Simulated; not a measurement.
## Molecular dynamics of Na₇Si₂O₈

Input:

```yaml
crystal:
  lattice:
    - [5.651428, 0.0, 0.0]
    - [2.16191, 5.232035, 0.0]
    - [1.35049, 2.335563, 8.108082]
  atoms:
    - { symbol: Na, position: [0.76912295, 0.03061899, 0.92370093] }
    - { symbol: Na, position: [0.26764188, 0.5589263, 0.87747088] }
    - { symbol: Na, position: [0.25829447, 0.75270963, 0.55135162] }
    - { symbol: Na, position: [0.74668566, 0.24075751, 0.54454533] }
    - { symbol: Na, position: [0.68294763, 0.47592496, 0.1361386] }
    - { symbol: Na, position: [0.22745568, 1.00355578, 0.04091839] }
    - { symbol: Na, position: [0.79733342, 0.90630213, 0.31242919] }
    - { symbol: Si, position: [0.7784346, 0.6264135, 0.76163653] }
    - { symbol: Si, position: [0.19885643, 0.3725959, 0.2297303] }
    - { symbol: O, position: [0.04115618, 0.68537128, 0.12536903] }
    - { symbol: O, position: [0.43141811, 0.19565328, 0.12483768] }
    - { symbol: O, position: [0.53637148, 0.74839408, 0.86229552] }
    - { symbol: O, position: [-0.01170981, 0.2183454, 0.29695142] }
    - { symbol: O, position: [0.94606963, 0.82706168, 0.72923818] }
    - { symbol: O, position: [0.37221648, 0.34387068, 0.38015999] }
    - { symbol: O, position: [0.97683772, 0.34203545, 0.87887461] }
    - { symbol: O, position: [0.70390264, 0.67635321, 0.56692269] }
basis:
  ecutwfc: 500.0
kpoints:
  mp_grid: { grid: [2, 2, 2] }
hamiltonian:
  xc: r2scan
  dispersion: d3bj
scf:
  occupations: { method: fermi_dirac, width: 0.05 }
  lower_state_search: "off"
md:
  timestep: 1
  n_steps: 80
  ensemble: nvt_langevin
  temperature: 1440.0
  initial_velocities: maxwell_boltzmann
  seed: 679291
  friction: 0.005
```

Launched with:

```bash
$ dft run input.yaml --threads 2 --pin off --max-ram 5120MiB --backend cpu --events-out ev --progress --plain --runs-dir out
```

It goes on from the last frame of an earlier run, with new velocities.

Output, in part (step lines):

```
md step     0: t =     0.00 fs  T =  1355.3 K  F+E_penalty+E_count = -16262.80067078 eV  E_kin = 2.978150 eV  (16 SCF iters)
md step     1: t =     1.00 fs  T =  1352.1 K  F+E_penalty+E_count = -16262.78934188 eV  E_kin = 2.971166 eV  (15 SCF iters)
md step     2: t =     2.00 fs  T =  1331.2 K  F+E_penalty+E_count = -16262.76921503 eV  E_kin = 2.925168 eV  (15 SCF iters)
md step     3: t =     3.00 fs  T =  1371.1 K  F+E_penalty+E_count = -16262.73911617 eV  E_kin = 3.012914 eV  (15 SCF iters)
md step     4: t =     4.00 fs  T =  1434.6 K  F+E_penalty+E_count = -16262.69699316 eV  E_kin = 3.152492 eV  (15 SCF iters)
md step     5: t =     5.00 fs  T =  1366.0 K  F+E_penalty+E_count = -16262.64141920 eV  E_kin = 3.001585 eV  (8 SCF iters)
md step     6: t =     6.00 fs  T =  1290.5 K  F+E_penalty+E_count = -16262.57222962 eV  E_kin = 2.835744 eV  (9 SCF iters)
md step     7: t =     7.00 fs  T =  1218.1 K  F+E_penalty+E_count = -16262.49511048 eV  E_kin = 2.676651 eV  (8 SCF iters)
md step     8: t =     8.00 fs  T =  1230.1 K  F+E_penalty+E_count = -16262.41247804 eV  E_kin = 2.702965 eV  (9 SCF iters)
md step     9: t =     9.00 fs  T =  1174.6 K  F+E_penalty+E_count = -16262.32939444 eV  E_kin = 2.581143 eV  (9 SCF iters)
md step    10: t =    10.00 fs  T =  1165.8 K  F+E_penalty+E_count = -16262.25664995 eV  E_kin = 2.561779 eV  (14 SCF iters)
md step    11: t =    11.00 fs  T =  1132.3 K  F+E_penalty+E_count = -16262.19428339 eV  E_kin = 2.488081 eV  (8 SCF iters)
md step    12: t =    12.00 fs  T =  1134.4 K  F+E_penalty+E_count = -16262.14686465 eV  E_kin = 2.492734 eV  (9 SCF iters)
md step    13: t =    13.00 fs  T =  1146.3 K  F+E_penalty+E_count = -16262.11888799 eV  E_kin = 2.518972 eV  (9 SCF iters)
md step    14: t =    14.00 fs  T =  1105.3 K  F+E_penalty+E_count = -16262.10658580 eV  E_kin = 2.428704 eV  (9 SCF iters)
md step    15: t =    15.00 fs  T =  1096.7 K  F+E_penalty+E_count = -16262.10192826 eV  E_kin = 2.409964 eV  (8 SCF iters)
md step    16: t =    16.00 fs  T =  1057.9 K  F+E_penalty+E_count = -16262.10320655 eV  E_kin = 2.324626 eV  (9 SCF iters)
md step    17: t =    17.00 fs  T =  1077.5 K  F+E_penalty+E_count = -16262.11214366 eV  E_kin = 2.367811 eV  (8 SCF iters)
md step    18: t =    18.00 fs  T =  1071.5 K  F+E_penalty+E_count = -16262.12418996 eV  E_kin = 2.354437 eV  (9 SCF iters)
md step    19: t =    19.00 fs  T =  1031.1 K  F+E_penalty+E_count = -16262.13466871 eV  E_kin = 2.265844 eV  (8 SCF iters)
md step    20: t =    20.00 fs  T =  1036.9 K  F+E_penalty+E_count = -16262.14277825 eV  E_kin = 2.278561 eV  (13 SCF iters)
md step    21: t =    21.00 fs  T =  1033.2 K  F+E_penalty+E_count = -16262.14167660 eV  E_kin = 2.270458 eV  (7 SCF iters)
md step    22: t =    22.00 fs  T =  1060.7 K  F+E_penalty+E_count = -16262.12454294 eV  E_kin = 2.330900 eV  (10 SCF iters)
md step    23: t =    23.00 fs  T =  1055.2 K  F+E_penalty+E_count = -16262.09821665 eV  E_kin = 2.318618 eV  (8 SCF iters)
md step    24: t =    24.00 fs  T =  1012.4 K  F+E_penalty+E_count = -16262.06372217 eV  E_kin = 2.224602 eV  (9 SCF iters)
md step    25: t =    25.00 fs  T =  1037.1 K  F+E_penalty+E_count = -16262.01826187 eV  E_kin = 2.278933 eV  (10 SCF iters)
md step    26: t =    26.00 fs  T =   960.9 K  F+E_penalty+E_count = -16261.96750695 eV  E_kin = 2.111507 eV  (8 SCF iters)
md step    27: t =    27.00 fs  T =   952.0 K  F+E_penalty+E_count = -16261.91867979 eV  E_kin = 2.091965 eV  (10 SCF iters)
md step    28: t =    28.00 fs  T =   975.9 K  F+E_penalty+E_count = -16261.88004727 eV  E_kin = 2.144508 eV  (9 SCF iters)
md step    29: t =    29.00 fs  T =   919.6 K  F+E_penalty+E_count = -16261.86105625 eV  E_kin = 2.020689 eV  (11 SCF iters)
md step    30: t =    30.00 fs  T =   902.9 K  F+E_penalty+E_count = -16261.87243384 eV  E_kin = 1.984125 eV  (11 SCF iters)
md step    31: t =    31.00 fs  T =   919.0 K  F+E_penalty+E_count = -16261.91021602 eV  E_kin = 2.019478 eV  (10 SCF iters)
md step    32: t =    32.00 fs  T =   921.2 K  F+E_penalty+E_count = -16261.96114375 eV  E_kin = 2.024292 eV  (11 SCF iters)
md step    33: t =    33.00 fs  T =   957.7 K  F+E_penalty+E_count = -16262.01924128 eV  E_kin = 2.104398 eV  (8 SCF iters)
md step    34: t =    34.00 fs  T =  1015.6 K  F+E_penalty+E_count = -16262.08454356 eV  E_kin = 2.231666 eV  (10 SCF iters)
md step    35: t =    35.00 fs  T =  1025.1 K  F+E_penalty+E_count = -16262.15109960 eV  E_kin = 2.252495 eV  (11 SCF iters)
md step    36: t =    36.00 fs  T =  1007.0 K  F+E_penalty+E_count = -16262.21364857 eV  E_kin = 2.212758 eV  (8 SCF iters)
md step    37: t =    37.00 fs  T =  1005.6 K  F+E_penalty+E_count = -16262.27658818 eV  E_kin = 2.209815 eV  (7 SCF iters)
md step    38: t =    38.00 fs  T =   975.9 K  F+E_penalty+E_count = -16262.34131635 eV  E_kin = 2.144497 eV  (9 SCF iters)
md step    39: t =    39.00 fs  T =  1010.5 K  F+E_penalty+E_count = -16262.40585421 eV  E_kin = 2.220561 eV  (10 SCF iters)
md step    40: t =    40.00 fs  T =  1061.0 K  F+E_penalty+E_count = -16262.46710514 eV  E_kin = 2.331444 eV  (15 SCF iters)
md step    41: t =    41.00 fs  T =  1055.3 K  F+E_penalty+E_count = -16262.51647691 eV  E_kin = 2.319003 eV  (8 SCF iters)
md step    42: t =    42.00 fs  T =  1101.4 K  F+E_penalty+E_count = -16262.55033823 eV  E_kin = 2.420347 eV  (7 SCF iters)
md step    43: t =    43.00 fs  T =  1115.9 K  F+E_penalty+E_count = -16262.56642931 eV  E_kin = 2.452046 eV  (9 SCF iters)
md step    44: t =    44.00 fs  T =  1093.4 K  F+E_penalty+E_count = -16262.57175745 eV  E_kin = 2.402569 eV  (9 SCF iters)
md step    45: t =    45.00 fs  T =  1096.4 K  F+E_penalty+E_count = -16262.57307110 eV  E_kin = 2.409242 eV  (10 SCF iters)
md step    46: t =    46.00 fs  T =  1083.5 K  F+E_penalty+E_count = -16262.56594742 eV  E_kin = 2.380842 eV  (9 SCF iters)
md step    47: t =    47.00 fs  T =  1099.2 K  F+E_penalty+E_count = -16262.55068844 eV  E_kin = 2.415501 eV  (11 SCF iters)
md step    48: t =    48.00 fs  T =  1129.7 K  F+E_penalty+E_count = -16262.53379209 eV  E_kin = 2.482429 eV  (9 SCF iters)
md step    49: t =    49.00 fs  T =  1129.3 K  F+E_penalty+E_count = -16262.52398019 eV  E_kin = 2.481592 eV  (9 SCF iters)
md step    50: t =    50.00 fs  T =  1115.7 K  F+E_penalty+E_count = -16262.53060826 eV  E_kin = 2.451625 eV  (12 SCF iters)
md step    51: t =    51.00 fs  T =  1150.8 K  F+E_penalty+E_count = -16262.54519575 eV  E_kin = 2.528892 eV  (9 SCF iters)
md step    52: t =    52.00 fs  T =  1092.2 K  F+E_penalty+E_count = -16262.56698261 eV  E_kin = 2.399931 eV  (9 SCF iters)
md step    53: t =    53.00 fs  T =  1143.8 K  F+E_penalty+E_count = -16262.59640308 eV  E_kin = 2.513503 eV  (9 SCF iters)
md step    54: t =    54.00 fs  T =  1153.9 K  F+E_penalty+E_count = -16262.62951344 eV  E_kin = 2.535638 eV  (10 SCF iters)
md step    55: t =    55.00 fs  T =  1156.4 K  F+E_penalty+E_count = -16262.66735744 eV  E_kin = 2.541078 eV  (9 SCF iters)
md step    56: t =    56.00 fs  T =  1163.8 K  F+E_penalty+E_count = -16262.70340470 eV  E_kin = 2.557349 eV  (10 SCF iters)
md step    57: t =    57.00 fs  T =  1148.3 K  F+E_penalty+E_count = -16262.73241127 eV  E_kin = 2.523340 eV  (8 SCF iters)
md step    58: t =    58.00 fs  T =  1171.3 K  F+E_penalty+E_count = -16262.75439274 eV  E_kin = 2.573833 eV  (9 SCF iters)
md step    59: t =    59.00 fs  T =  1103.6 K  F+E_penalty+E_count = -16262.77287611 eV  E_kin = 2.425153 eV  (10 SCF iters)
md step    60: t =    60.00 fs  T =  1074.3 K  F+E_penalty+E_count = -16262.78442136 eV  E_kin = 2.360748 eV  (15 SCF iters)
md step    61: t =    61.00 fs  T =  1097.7 K  F+E_penalty+E_count = -16262.78966470 eV  E_kin = 2.412145 eV  (10 SCF iters)
md step    62: t =    62.00 fs  T =  1184.7 K  F+E_penalty+E_count = -16262.78825996 eV  E_kin = 2.603362 eV  (10 SCF iters)
md step    63: t =    63.00 fs  T =  1137.8 K  F+E_penalty+E_count = -16262.77858683 eV  E_kin = 2.500131 eV  (10 SCF iters)
md step    64: t =    64.00 fs  T =  1127.1 K  F+E_penalty+E_count = -16262.76024019 eV  E_kin = 2.476807 eV  (9 SCF iters)
md step    65: t =    65.00 fs  T =  1127.4 K  F+E_penalty+E_count = -16262.73338772 eV  E_kin = 2.477450 eV  (9 SCF iters)
md step    66: t =    66.00 fs  T =  1104.0 K  F+E_penalty+E_count = -16262.69942624 eV  E_kin = 2.426046 eV  (10 SCF iters)
md step    67: t =    67.00 fs  T =  1078.2 K  F+E_penalty+E_count = -16262.66366185 eV  E_kin = 2.369261 eV  (10 SCF iters)
md step    68: t =    68.00 fs  T =  1080.8 K  F+E_penalty+E_count = -16262.63349851 eV  E_kin = 2.374891 eV  (11 SCF iters)
md step    69: t =    69.00 fs  T =  1124.4 K  F+E_penalty+E_count = -16262.60507766 eV  E_kin = 2.470786 eV  (9 SCF iters)
md step    70: t =    70.00 fs  T =  1101.4 K  F+E_penalty+E_count = -16262.57660943 eV  E_kin = 2.420304 eV  (13 SCF iters)
md step    71: t =    71.00 fs  T =  1117.6 K  F+E_penalty+E_count = -16262.54784252 eV  E_kin = 2.455917 eV  (10 SCF iters)
md step    72: t =    72.00 fs  T =  1194.8 K  F+E_penalty+E_count = -16262.51372237 eV  E_kin = 2.625421 eV  (9 SCF iters)
md step    73: t =    73.00 fs  T =  1168.5 K  F+E_penalty+E_count = -16262.47516679 eV  E_kin = 2.567737 eV  (9 SCF iters)
md step    74: t =    74.00 fs  T =  1159.6 K  F+E_penalty+E_count = -16262.43945379 eV  E_kin = 2.548134 eV  (8 SCF iters)
md step    75: t =    75.00 fs  T =  1127.2 K  F+E_penalty+E_count = -16262.40744883 eV  E_kin = 2.476839 eV  (9 SCF iters)
md step    76: t =    76.00 fs  T =  1076.6 K  F+E_penalty+E_count = -16262.37634922 eV  E_kin = 2.365810 eV  (9 SCF iters)
md step    77: t =    77.00 fs  T =  1069.9 K  F+E_penalty+E_count = -16262.35275710 eV  E_kin = 2.351001 eV  (9 SCF iters)
md step    78: t =    78.00 fs  T =  1086.9 K  F+E_penalty+E_count = -16262.33569434 eV  E_kin = 2.388485 eV  (10 SCF iters)
md step    79: t =    79.00 fs  T =  1088.4 K  F+E_penalty+E_count = -16262.31394197 eV  E_kin = 2.391613 eV  (9 SCF iters)
md step    80: t =    80.00 fs  T =  1102.4 K  F+E_penalty+E_count = -16262.28067212 eV  E_kin = 2.422425 eV  (14 SCF iters)
```

All steps were run. The mean temperature of the second half is 22 % below the set value. A run of 0.08 ps of so small a system gives no equilibrium averages. Limits of this set-up: coarse k mesh, odd electron count without spin.

Mean squared displacements from the first frame to the last, about the centre of mass: Na 0.21 Å², Si 0.14 Å², O 0.23 Å².

Last frame:

```xyz
17
Lattice="5.6514 0.0000 0.0000 2.1619 5.2320 0.0000 1.3505 2.3356 8.1081" Properties=species:S:1:pos:R:3
Na 5.522 2.089 7.617
Na 3.662 4.875 7.272
Na 3.471 4.701 3.865
Na 5.795 2.722 4.088
Na 5.363 2.619 0.925
Na 3.317 5.304 0.200
Na 6.544 5.427 2.858
Si 6.749 5.373 6.015
Si 2.453 2.273 2.047
O 1.709 3.573 1.383
O 3.200 1.196 1.065
O 5.829 6.077 7.115
O 1.168 1.291 2.571
O 7.968 6.252 5.330
O 3.748 2.816 2.986
O 7.453 4.125 6.898
O 5.806 5.198 4.754
```

The run took 28 min on 2 threads of Arm Neoverse V1, on a shared host, peak memory 1.3 GiB.
